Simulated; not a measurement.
# ZrBrF2: a trial structure relaxed, part 2 of 3

Where does this trial cell of ZrBrF2 go when cell and atoms are let free?

DFT PBE, scalar-relativistic, plane waves, PAW. The steps go on from the part before.

## 3. Coarse relaxation

input.yaml reads:

```yaml
crystal:
  lattice:
    - [3.57881536, 0.0, 0.0]
    - [0.0, 4.54011118, 0.0]
    - [0.0, 0.0, 4.54617752]
  atoms:
    - { symbol: Zr, position: [0.5, 0.5, 0.5] }
    - { symbol: Br, position: [0.0, 0.0, 0.5] }
    - { symbol: F, position: [0.5, 0.0, 0.5] }
    - { symbol: F, position: [0.5, 0.0, 0.0] }
basis:
  ecutwfc: 420
kpoints:
  mp_grid: { grid: [6, 4, 4] }
hamiltonian:
  xc: pbe
scf:
  occupations: { method: gaussian, width: 0.1 }
  lower_state_search: "off"
output:
  forces: true
  stress: true
  eigenvalues: true
relax:
  adjacent_minimum: "off"
  f_tol: 0.04
  max_steps: 70
  cell: { stress_tol: 0.4 }
```

Launch:

```
$ dft run input.yaml --threads 1 --pin off --max-ram 2560MiB --backend cpu --events-out ev --progress --plain --runs-dir out
```

The log of the run:

```text
Warning: RAYON_NUM_THREADS=1 ignored (pool sized by the plan → 1); use --threads N
Engine: dft, aarch64-unknown-linux-gnu
Pseudopotentials: kind: paw
Pseudopotential: Zr, paw, valence charge 12, recommended cutoff 420 eV (normal), Zr.paw
Pseudopotential: Br, paw, valence charge 7, recommended cutoff 420 eV (normal), Br.paw
Pseudopotential: F, paw, valence charge 7, recommended cutoff 420 eV (normal), F.paw
Functional definition: PBE
  parameter kappa = 0.804
  parameter beta = 0.06672455060314922
  exchange = pbe_x(kappa = kappa, mu = beta*pi^2/3)
  correlation = pbe_c(beta = beta)
Crystal: 4 atoms, lattice volume = 73.867 Å³
Basis set: ecut = 420 eV, 1435 PW (Γ), exchange–correlation on 48×64×64 points (8 copies of the dense FFT grid, shifted against one another)
Bands: 21, of which v1, the nominal top of the filled ones, is band 17 counted from 1 (16 counted from 0)
Symmetry: 8 space group operations
Space group: Pmmm (ITA 47), of the structure as read, at distance tolerance 4.2e-5 Å
k-points: 36 of 96
Non-local potential: Zr, projectors of the file, l = 0: 3, l = 1: 2, l = 2: 2, l = 3: 2
Non-local potential: Br, projectors of the file, l = 0: 2, l = 1: 2, l = 2: 2
Non-local potential: F, projectors of the file, l = 0: 2, l = 1: 2, l = 2: 1
PAW form: soft (Blöchl's): semilocal exchange-correlation on the pseudo side does not see the compensation charge
PAW one-centre angular grid: Zr, 590 points (default); XC on 64 Gauss nodes
PAW one-centre angular grid: Br, 110 points (default); XC on 64 Gauss nodes
PAW one-centre angular grid: F, 110 points (default); XC on 64 Gauss nodes
Initial density: superposition of atomic densities (neutral atoms: chi_scale 0, normalization atom), corrected by the library's trained network
Initial wavefunctions: pseudopotential atomic-orbital guess
Functional: x = pbe(κ = 0.804, μ = 0.2195149727645171), c = pbe(β = 0.06672455060314922)
SCF iter   1: F=—  HF=-8576.279685 eV  |F-HF|=—  |Δ(HF+E_count)|=         —  Δρ=1.30e-2  dr2=1.29e-1  ethr=1.77e-3  ⟨swp⟩=6.1  Hψ=3797  notcnv=0
preconditioner: auto → LDOS  [metal: Δε(μ)=0.052 eV  Ē_g=7.679 eV  σ=0.100 eV  W_gap=0.28  n_scr=18 (ndim 8)  ℏωp=19.8 eV  f_vac=0.057  D(μ)=3.93/eV (n_scr^D=38)  β→1.0]
SCF iter   2: F=—  HF=-8576.258380 eV  |F-HF|=—  |Δ(HF+E_count)|=   2.13e-2  Δρ=5.54e-3  dr2=2.83e-2  ethr=3.92e-4  ⟨swp⟩=2.0  Hψ=1569  notcnv=0  defer=1
SCF iter   3: F=—  HF=-8576.256513 eV  |F-HF|=—  |Δ(HF+E_count)|=   1.87e-3  Δρ=1.48e-3  dr2=1.50e-3  ethr=8.57e-5  ⟨swp⟩=2.1  Hψ=1055  notcnv=0  defer=1
SCF iter   4: F=—  HF=-8576.257057 eV  |F-HF|=—  |Δ(HF+E_count)|=   5.44e-4  Δρ=4.18e-4  dr2=1.78e-4  ethr=4.55e-6  ⟨swp⟩=2.1  Hψ=1104  notcnv=0  defer=1
SCF iter   5: F=—  HF=-8576.257086 eV  |F-HF|=—  |Δ(HF+E_count)|=   2.90e-5  Δρ=1.59e-4  dr2=2.43e-5  ethr=5.40e-7  ⟨swp⟩=2.6  Hψ=1172  notcnv=0  defer=1
SCF iter   6: F=—  HF=-8576.257348 eV  |F-HF|=—  |Δ(HF+E_count)|=   2.62e-4  Δρ=6.12e-5  dr2=2.28e-6  ethr=7.37e-8  ⟨swp⟩=2.1  Hψ=1302  notcnv=0  defer=1
SCF iter   7: F=—  HF=-8576.257348 eV  |F-HF|=—  |Δ(HF+E_count)|=   2.40e-7  Δρ=2.11e-5  dr2=3.07e-7  ethr=6.92e-9  ⟨swp⟩=2.0  Hψ=1169  notcnv=0  defer=1
SCF iter   8: F=-8576.257348 eV  HF=-8576.257348 eV  |F-HF|=3.28e-9  |Δ(HF+E_count)|=   1.44e-8  Δρ=5.13e-6  dr2=1.43e-8  ethr=3.03e-10  ⟨swp⟩=5.7  Hψ=3219  notcnv=0
SCF 1 converged in 8 iterations: F = -8576.257348 eV  dr2 = 1.43e-8
relax step   1: F+E_penalty+E_count = -8576.25734789 eV  Δ(F+E_penalty+E_count) = +0.000e0 eV  max|allowed force component| = 2.998e-29 eV/Å  Δτ_max = 0.0000 Å  P = +25.368 GPa  Ω = 73.867 Å³  (8 SCF iters, dr2 threshold 1.00e-7 eV, accepted)
Crystal: 4 atoms, lattice volume = 77.677 Å³
Basis set: ecut = 420 eV, 1509 PW (Γ), exchange–correlation on 48×64×64 points (8 copies of the dense FFT grid, shifted against one another)
Initial density: handed on by an earlier stage of this run
Initial wavefunctions: those handed on with the density
iter 1 solved again at ethr=2.22e-3 eV; its pass at ethr=3.10e-3 eV (dr2=7.34e-1 eV) is discarded
SCF iter   1: F=—  HF=-8577.863763 eV  |F-HF|=—  |Δ(HF+E_count)|=         —  Δρ=2.09e-2  dr2=7.39e-1  ethr=2.22e-3  ⟨swp⟩=1.0  Hψ=4570  notcnv=0
preconditioner: auto → LDOS  [metal: Δε(μ)=0.017 eV  Ē_g=7.549 eV  σ=0.100 eV  W_gap=0.10  n_scr=18 (ndim 8)  ℏωp=19.3 eV  f_vac=0.067  D(μ)=4.50/eV (n_scr^D=46)  β→1.0]
SCF iter   2: F=—  HF=-8577.676330 eV  |F-HF|=—  |Δ(HF+E_count)|=   1.87e-1  Δρ=1.18e-2  dr2=7.67e-2  ethr=2.22e-3  ⟨swp⟩=2.2  Hψ=1176  notcnv=0
SCF iter   3: F=—  HF=-8577.686809 eV  |F-HF|=—  |Δ(HF+E_count)|=   1.05e-2  Δρ=5.54e-3  dr2=2.96e-2  ethr=2.32e-4  ⟨swp⟩=2.8  Hψ=1750  notcnv=0  defer=1
SCF iter   4: F=—  HF=-8577.684242 eV  |F-HF|=—  |Δ(HF+E_count)|=   2.57e-3  Δρ=1.74e-3  dr2=2.01e-3  ethr=8.97e-5  ⟨swp⟩=2.5  Hψ=1182  notcnv=0  defer=1
SCF iter   5: F=—  HF=-8577.684077 eV  |F-HF|=—  |Δ(HF+E_count)|=   1.65e-4  Δρ=4.18e-4  dr2=9.71e-5  ethr=6.08e-6  ⟨swp⟩=2.2  Hψ=1153  notcnv=0  defer=1
SCF iter   6: F=—  HF=-8577.684666 eV  |F-HF|=—  |Δ(HF+E_count)|=   5.89e-4  Δρ=1.86e-4  dr2=1.99e-5  ethr=2.94e-7  ⟨swp⟩=2.0  Hψ=1284  notcnv=0  defer=1
SCF iter   7: F=—  HF=-8577.684670 eV  |F-HF|=—  |Δ(HF+E_count)|=   4.59e-6  Δρ=5.74e-5  dr2=2.50e-6  ethr=6.02e-8  ⟨swp⟩=2.8  Hψ=1308  notcnv=0  defer=1
SCF iter   8: F=-8577.684671 eV  HF=-8577.684671 eV  |F-HF|=7.10e-8  |Δ(HF+E_count)|=   5.44e-7  Δρ=1.74e-5  dr2=1.76e-7  ethr=1.21e-9  ⟨swp⟩=6.5  Hψ=3510  notcnv=0
the search or the solves at the SCF's close seem to have found levels that the self-consistency loop had missed (the run counts 1). By its estimate they hold under 1e-12 electrons; where the run keeps them, the occupations were computed again with them
SCF 2 converged in 8 iterations: F = -8577.684671 eV  dr2 = 1.76e-7
relax step   2: F+E_penalty+E_count = -8577.68467073 eV  Δ(F+E_penalty+E_count) = -1.427e0 eV  max|allowed force component| = 5.522e-30 eV/Å  Δτ_max = 0.0000 Å  P = +16.230 GPa  Ω = 77.677 Å³  energy of the carried Pulay correction = -6.665e-3 eV  (8 SCF iters, dr2 threshold 4.00e-7 eV, accepted)
Crystal: 4 atoms, lattice volume = 80.244 Å³
Basis set: ecut = 420 eV, 1561 PW (Γ), exchange–correlation on 48×64×64 points (8 copies of the dense FFT grid, shifted against one another)
iter 1 solved again at ethr=1.04e-3 eV; its pass at ethr=3.10e-3 eV (dr2=3.44e-1 eV) is discarded
SCF iter   1: F=—  HF=-8578.932265 eV  |F-HF|=—  |Δ(HF+E_count)|=         —  Δρ=1.61e-2  dr2=3.50e-1  ethr=1.04e-3  ⟨swp⟩=1.1  Hψ=4511  notcnv=0
preconditioner: auto → LDOS  [metal: Δε(μ)=0.020 eV  Ē_g=7.112 eV  σ=0.100 eV  W_gap=0.11  n_scr=18 (ndim 8)  ℏωp=19.0 eV  f_vac=0.077  D(μ)=3.63/eV (n_scr^D=30)  β→1.0]
SCF iter   2: F=—  HF=-8578.842716 eV  |F-HF|=—  |Δ(HF+E_count)|=   8.95e-2  Δρ=8.41e-3  dr2=3.96e-2  ethr=1.04e-3  ⟨swp⟩=2.1  Hψ=1291  notcnv=0
SCF iter   3: F=—  HF=-8578.846418 eV  |F-HF|=—  |Δ(HF+E_count)|=   3.70e-3  Δρ=3.16e-3  dr2=8.11e-3  ethr=1.20e-4  ⟨swp⟩=2.0  Hψ=1500  notcnv=0
SCF iter   4: F=—  HF=-8578.845826 eV  |F-HF|=—  |Δ(HF+E_count)|=   5.92e-4  Δρ=9.04e-4  dr2=6.99e-4  ethr=2.46e-5  ⟨swp⟩=2.0  Hψ=862  notcnv=0
SCF iter   5: F=—  HF=-8578.845779 eV  |F-HF|=—  |Δ(HF+E_count)|=   4.74e-5  Δρ=2.22e-4  dr2=3.53e-5  ethr=2.12e-6  ⟨swp⟩=2.4  Hψ=1142  notcnv=0
SCF iter   6: F=—  HF=-8578.846310 eV  |F-HF|=—  |Δ(HF+E_count)|=   5.31e-4  Δρ=6.77e-5  dr2=4.34e-6  ethr=1.07e-7  ⟨swp⟩=2.0  Hψ=1313  notcnv=0
SCF iter   7: F=—  HF=-8578.846311 eV  |F-HF|=—  |Δ(HF+E_count)|=   1.23e-6  Δρ=3.03e-5  dr2=7.98e-7  ethr=1.31e-8  ⟨swp⟩=2.3  Hψ=1221  notcnv=0
SCF iter   8: F=-8578.846311 eV  HF=-8578.846311 eV  |F-HF|=3.25e-8  |Δ(HF+E_count)|=   5.11e-8  Δρ=1.19e-5  dr2=1.02e-7  ethr=1.21e-9  ⟨swp⟩=5.3  Hψ=3029  notcnv=0
SCF 3 converged in 8 iterations: F = -8578.846311 eV  dr2 = 1.02e-7
relax step   3: F+E_penalty+E_count = -8578.84631100 eV  Δ(F+E_penalty+E_count) = -1.162e0 eV  max|allowed force component| = 1.972e-30 eV/Å  Δτ_max = 0.0000 Å  P = +10.092 GPa  Ω = 80.244 Å³  energy of the carried Pulay correction = -1.102e-2 eV  (8 SCF iters, dr2 threshold 4.00e-7 eV, accepted)
[... from here on, the SCF cycles and remarks between the steps are left out ...]
relax step   4: F+E_penalty+E_count = -8579.82453124 eV  Δ(F+E_penalty+E_count) = -9.782e-1 eV  max|allowed force component| = 1.420e-29 eV/Å  Δτ_max = 0.0000 Å  P = +6.795 GPa  Ω = 81.618 Å³  energy of the carried Pulay correction = -1.331e-2 eV  (8 SCF iters, dr2 threshold 4.00e-7 eV, accepted)
relax step   5: F+E_penalty+E_count = -8580.70363901 eV  Δ(F+E_penalty+E_count) = -8.791e-1 eV  max|allowed force component| = 8.204e-29 eV/Å  Δτ_max = 0.0000 Å  P = +5.812 GPa  Ω = 82.343 Å³  energy of the carried Pulay correction = -1.447e-2 eV  (9 SCF iters, dr2 threshold 4.00e-7 eV, accepted)
relax step   6: F+E_penalty+E_count = -8581.51482568 eV  Δ(F+E_penalty+E_count) = -8.112e-1 eV  max|allowed force component| = 4.733e-30 eV/Å  Δτ_max = 0.0000 Å  P = +4.983 GPa  Ω = 82.693 Å³  energy of the carried Pulay correction = -1.493e-2 eV  (10 SCF iters, dr2 threshold 4.00e-7 eV, accepted)
relax step   7: F+E_penalty+E_count = -8582.06258315 eV  Δ(F+E_penalty+E_count) = -5.478e-1 eV  max|allowed force component| = 7.889e-30 eV/Å  Δτ_max = 0.0000 Å  P = +3.857 GPa  Ω = 82.713 Å³  energy of the carried Pulay correction = -1.470e-2 eV  (8 SCF iters, dr2 threshold 4.00e-7 eV, accepted)
relax step   8: F+E_penalty+E_count = -8582.10165935 eV  Δ(F+E_penalty+E_count) = -3.908e-2 eV  max|allowed force component| = 1.814e-29 eV/Å  Δτ_max = 0.0000 Å  P = +3.922 GPa  Ω = 82.111 Å³  energy of the carried Pulay correction = -1.343e-2 eV  (7 SCF iters, dr2 threshold 4.00e-7 eV, accepted)
relax step   9: F+E_penalty+E_count = -8582.13321905 eV  Δ(F+E_penalty+E_count) = -3.156e-2 eV  max|allowed force component| = 1.410e-29 eV/Å  Δτ_max = 0.0000 Å  P = -4.507 GPa  Ω = 85.967 Å³  energy of the carried Pulay correction = -1.903e-2 eV  (9 SCF iters, dr2 threshold 4.00e-7 eV, accepted)
relax step  10: F+E_penalty+E_count = -8582.18819427 eV  Δ(F+E_penalty+E_count) = -5.498e-2 eV  max|allowed force component| = 3.155e-30 eV/Å  Δτ_max = 0.0000 Å  P = +0.173 GPa  Ω = 83.089 Å³  energy of the carried Pulay correction = -1.445e-2 eV  (8 SCF iters, dr2 threshold 4.00e-7 eV, accepted)
relax step  11: F+E_penalty+E_count = -8583.14716493 eV  Δ(F+E_penalty+E_count) = -9.590e-1 eV  max|allowed force component| = 3.155e-30 eV/Å  Δτ_max = 0.0000 Å  P = +9.637 GPa  Ω = 83.089 Å³  stress off target by 2.41e1 GPa  SCF on the basis re-selected at this cell (its energy is not comparable with the rows above)  (10 SCF iters)
relax step  12: F+E_penalty+E_count = -8583.53098361 eV  Δ(F+E_penalty+E_count) = -3.838e-1 eV  max|allowed force component| = 4.733e-30 eV/Å  Δτ_max = 0.0000 Å  P = +6.327 GPa  Ω = 86.917 Å³  energy of the carried Pulay correction = -8.756e-3 eV  (8 SCF iters, dr2 threshold 4.00e-7 eV, accepted)
relax step  13: F+E_penalty+E_count = -8583.74967267 eV  Δ(F+E_penalty+E_count) = -2.187e-1 eV  max|allowed force component| = 1.420e-29 eV/Å  Δτ_max = 0.0000 Å  P = +3.171 GPa  Ω = 90.967 Å³  energy of the carried Pulay correction = -2.229e-2 eV  (8 SCF iters, dr2 threshold 4.00e-7 eV, accepted)
relax step  14: F+E_penalty+E_count = -8583.83966129 eV  Δ(F+E_penalty+E_count) = -8.999e-2 eV  max|allowed force component| = 1.775e-29 eV/Å  Δτ_max = 0.0000 Å  P = +0.820 GPa  Ω = 94.633 Å³  energy of the carried Pulay correction = -3.747e-2 eV  (8 SCF iters, dr2 threshold 4.00e-7 eV, accepted)
relax step  15: F+E_penalty+E_count = -8583.84685624 eV  Δ(F+E_penalty+E_count) = -7.195e-3 eV  max|allowed force component| = 4.418e-29 eV/Å  Δτ_max = 0.0000 Å  P = -0.012 GPa  Ω = 95.719 Å³  energy of the carried Pulay correction = -4.184e-2 eV  (8 SCF iters, dr2 threshold 4.00e-7 eV, accepted)
relax step  16: F+E_penalty+E_count = -8583.94460104 eV  Δ(F+E_penalty+E_count) = -9.774e-2 eV  max|allowed force component| = 3.155e-29 eV/Å  Δτ_max = 0.0000 Å  P = +1.062 GPa  Ω = 95.719 Å³  stress off target by 2.39e0 GPa  SCF on the basis re-selected at this cell (its energy is not comparable with the rows above)  (10 SCF iters)
relax step  17: F+E_penalty+E_count = -8583.95624654 eV  Δ(F+E_penalty+E_count) = -1.165e-2 eV  max|allowed force component| = 4.497e-29 eV/Å  Δτ_max = 0.0000 Å  P = +0.241 GPa  Ω = 98.014 Å³  energy of the carried Pulay correction = -4.282e-3 eV  (8 SCF iters, dr2 threshold 4.00e-7 eV, accepted)
relax step  18: F+E_penalty+E_count = -8583.95585612 eV  Δ(F+E_penalty+E_count) = +3.904e-4 eV  max|allowed force component| = 6.015e-30 eV/Å  Δτ_max = 0.0000 Å  P = +0.003 GPa  Ω = 98.605 Å³  energy of the carried Pulay correction = -5.534e-3 eV  (7 SCF iters, dr2 threshold 4.00e-7 eV, accepted)
iter 1 solved again at ethr=1.77e-7 eV; its pass at ethr=3.10e-3 eV (dr2=5.84e-5 eV) is discarded
SCF iter   1: F=—  HF=-8583.961711 eV  |F-HF|=—  |Δ(HF+E_count)|=         —  Δρ=2.65e-4  dr2=1.01e-5  ethr=1.77e-7  ⟨swp⟩=4.0  Hψ=5936  notcnv=0
preconditioner: auto → LDOS  [metal: Δε(μ)=0.014 eV  Ē_g=6.536 eV  σ=0.100 eV  W_gap=0.08  n_scr=18 (ndim 8)  ℏωp=17.1 eV  f_vac=0.151  D(μ)=7.36/eV (n_scr^D=78)  β→1.0]
SCF iter   2: F=—  HF=-8583.962035 eV  |F-HF|=—  |Δ(HF+E_count)|=   3.24e-4  Δρ=1.77e-4  dr2=1.76e-5  ethr=3.07e-8  ⟨swp⟩=2.0  Hψ=1354  notcnv=0
SCF iter   3: F=—  HF=-8583.962031 eV  |F-HF|=—  |Δ(HF+E_count)|=   3.59e-6  Δρ=6.70e-5  dr2=2.66e-6  ethr=3.07e-8  ⟨swp⟩=2.0  Hψ=1170  notcnv=0
SCF iter   4: F=—  HF=-8583.962032 eV  |F-HF|=—  |Δ(HF+E_count)|=   1.04e-6  Δρ=3.09e-5  dr2=4.80e-7  ethr=8.05e-9  ⟨swp⟩=2.0  Hψ=1110  notcnv=0
SCF iter   5: F=—  HF=-8583.962032 eV  |F-HF|=—  |Δ(HF+E_count)|=   2.63e-8  Δρ=6.36e-6  dr2=1.99e-8  ethr=1.46e-9  ⟨swp⟩=2.0  Hψ=1066  notcnv=0
SCF iter   6: F=—  HF=-8583.962032 eV  |F-HF|=—  |Δ(HF+E_count)|=   2.18e-8  Δρ=2.00e-6  dr2=2.61e-9  ethr=6.02e-11  ⟨swp⟩=2.0  Hψ=1098  notcnv=0
SCF iter   7: F=-8583.962032 eV  HF=-8583.962032 eV  |F-HF|=2.87e-10  |Δ(HF+E_count)|=   1.76e-9  Δρ=5.68e-7  dr2=4.80e-10  ethr=7.76e-12  ⟨swp⟩=4.1  Hψ=2520  notcnv=0
SCF 19 converged in 7 iterations: F = -8583.962032 eV  dr2 = 4.80e-10
relax step  19: F+E_penalty+E_count = -8583.96203214 eV  Δ(F+E_penalty+E_count) = -6.176e-3 eV  max|allowed force component| = 5.325e-30 eV/Å  Δτ_max = 0.0000 Å  P = +0.042 GPa  Ω = 98.605 Å³  stress off target by 1.40e-1 GPa  SCF on the basis re-selected at this cell (its energy is not comparable with the rows above)  (7 SCF iters)
basis re-selected at this cell: Δ(F+E_penalty+E_count) = -6.176e-3 eV, ΔP = +0.039 GPa vs the last step (what re-selecting the basis moved, of the pressure what is left beyond the Pulay correction that the steps carried, after the strain that the cell walked since its last selection, with what the two solves' SCF thresholds leave and, on support functions, any second-order correction that the steps lacked; it is no measure of the basis error at this ecutwfc). This SCF's stress stands 1.40e-1 GPa from its target on what of the cell is left free (relax.cell.stress_tol is 4.00e-1 GPa) and its largest allowed force component is 5.32e-30 eV/Å (relax.f_tol is 4.00e-2 eV/Å): within both
SCF converged after 7 iterations
Free energy (F): -8583.962032 eV
Harris-Foulkes:  -8583.962032 eV  (|F-HF|=2.87e-10)
Internal energy: -8583.925229 eV  (E = F + TS)
E sigma→0 (E₀):  -8583.943630 eV
Entropy (-TS):   -0.036804 eV (-9.201 meV/atom)
Fermi energy:    4.567809 eV
--- Per-component energies (eV) ---
  E_band       = -344.835668
  E_kinetic    = 873.825054
  E_local      = -3189.198827  (includes V_loc(G=0)·N_el)
  E_nonlocal   = 296.538132
  E_hartree    = 1195.559668
  E_xc         = -581.903145
  E_vxc        = -493.809787  (∫ρ·V_xc dr)
  E_paw        = -5601.307399  (= ΣΔE_a)
  E_vpaw       = -223.313222  (= ΣTr[D̂ρ^β])
  E_aug_tail   = 0.004161  (compensation charges beyond the density's cutoff)
  E_ewald      = -1577.442873
  E_smearing   = -0.036804  (= −TS)
  E_closure    = 0.000000  (closes the sum)
  Σ components = -8583.962032   (vs F -8583.962032, Δ=0.00e0)
--- Forces (eV/Å), atoms counted from 1 ---
  atom   1  Zr    -0.00000000     0.00000000     0.00000000
  atom   2  Br     0.00000000     0.00000000     0.00000000
  atom   3  F     -0.00000000     0.00000000     0.00000000
  atom   4  F     -0.00000000     0.00000000     0.00000000
  max |Σ_I F_I| component: 1.81e-29 eV/Å
--- Stress (GPa, compression-positive) ---
        0.139573       0.000000       0.000000
        0.000000      -0.034115       0.000000
        0.000000       0.000000       0.019614
  P = ⅓ Tr σ = 0.0417 GPa (0.417 kbar)
--- Band table (eV; the first three rows and the last of 36) ---
  k-point 0: bands = ["-47.0350", "-25.4828", "-24.8897", "-24.8041", "-22.4445", "-17.2328", "-10.2468", "-3.6110", "-3.5070", "-2.9630", "1.0166", "1.3102", "1.8879", "2.3213", "2.3866", "2.4439", "4.1241", "4.4081", "4.5350", "4.5460", "4.7005"]
  k-point 1: bands = ["-47.0349", "-25.4825", "-24.8944", "-24.8039", "-22.4349", "-17.2595", "-10.2344", "-3.5921", "-3.2244", "-2.9568", "0.8766", "1.2795", "1.4019", "1.9942", "2.2476", "2.4534", "4.4184", "4.5396", "4.5780", "4.8820", "4.9470"]
  k-point 2: bands = ["-47.0348", "-25.4822", "-24.8991", "-24.8037", "-22.4253", "-17.2862", "-10.2218", "-3.5728", "-2.9501", "-2.8864", "0.7489", "0.8714", "1.2438", "1.7251", "2.1836", "2.4650", "4.4288", "4.5415", "4.6106", "5.1826", "5.8203"]
  k-point 35: bands = ["-47.0192", "-26.8284", "-24.8803", "-24.7877", "-19.9352", "-17.2885", "-10.1342", "-6.2217", "-3.6666", "-3.4978", "0.5503", "0.7323", "0.8797", "1.1229", "1.8587", "2.4717", "4.3034", "4.5358", "5.7913", "6.3557", "6.3797"]
--- Relaxed structure (16 steps of the walk, 16 accepted, 3 SCFs on fresh bases) ---
  F+E_penalty+E_count = -8583.96203214 eV   max|allowed force component| = 5.325e-30 eV/Å   (the final SCF, on the basis selected at the relaxed cell)
  cell:  # Å, volume = 98.6046 Å³
    - [5.510899709963329, 2.695508952354754e-32, -1.1044751264043141e-16]
    - [3.409128205687152e-32, 3.873456028006036, -1.297265711521863e-32]
    - [-1.4030173356186924e-16, -1.2989990732313955e-32, 4.61929759248546]
  atoms:
    - { symbol: Zr, position: [0.5, 0.5, 0.5] }
    - { symbol: Br, position: [0.0, -5.178262400270919e-37, 0.5] }
    - { symbol: F, position: [0.5, 1.7179403339140348e-34, 0.5] }
    - { symbol: F, position: [0.5, -6.7317411203508855e-37, 1.5407439555097887e-33] }
```

It took 2.3 min on 1 thread of Arm Neoverse N1, shared host; peak memory 0.39 GiB.

The steps of the relaxation:

```
step  E - E(step 1) (eV/cell)  largest force component (eV/Å)  pressure (GPa)  volume (Å³)
   1                   0.0000                          0.0000           25.37        73.87
   2                  -1.4273                          0.0000           16.23        77.68
   3                  -2.5890                          0.0000           10.09        80.24
   4                  -3.5672                          0.0000            6.79        81.62
   5                  -4.4463                          0.0000            5.81        82.34
   6                  -5.2575                          0.0000            4.98        82.69
   7                  -5.8052                          0.0000            3.86        82.71
   8                  -5.8443                          0.0000            3.92        82.11
   9                  -5.8759                          0.0000           -4.51        85.97
  10                  -5.9308                          0.0000            0.17        83.09
  11                  -6.8898                          0.0000            9.64        83.09
  12                  -7.2736                          0.0000            6.33        86.92
  13                  -7.4923                          0.0000            3.17        90.97
  14                  -7.5823                          0.0000            0.82        94.63
  15                  -7.5895                          0.0000           -0.01        95.72
  16                  -7.6873                          0.0000            1.06        95.72
  17                  -7.6989                          0.0000            0.24        98.01
  18                  -7.6985                          0.0000            0.00        98.60
  19                  -7.7047                          0.0000            0.04        98.60
```

Step 1 is the start. Steps 11, 16, 19 each repeat the geometry before them on a plane-wave basis chosen anew, so the energy can jump there without any move.

|  | before | after | change |
| --- | --- | --- | --- |
| a (Å) | 3.579 | 5.511 | +54.0 % |
| b (Å) | 4.540 | 3.873 | -14.7 % |
| c (Å) | 4.546 | 4.619 | +1.6 % |
| volume (Å³/atom) | 18.47 | 24.65 | +33.5 % |
| shortest distance (Å) | 1.789 | 1.937 | +8.2 % |
| space group (0.01 Å) | Pmmm | Pmmm | same |


Forces and stress were held to the start's 8 operations: a distortion of lower symmetry was not tested.

[end of part 2 of 3]
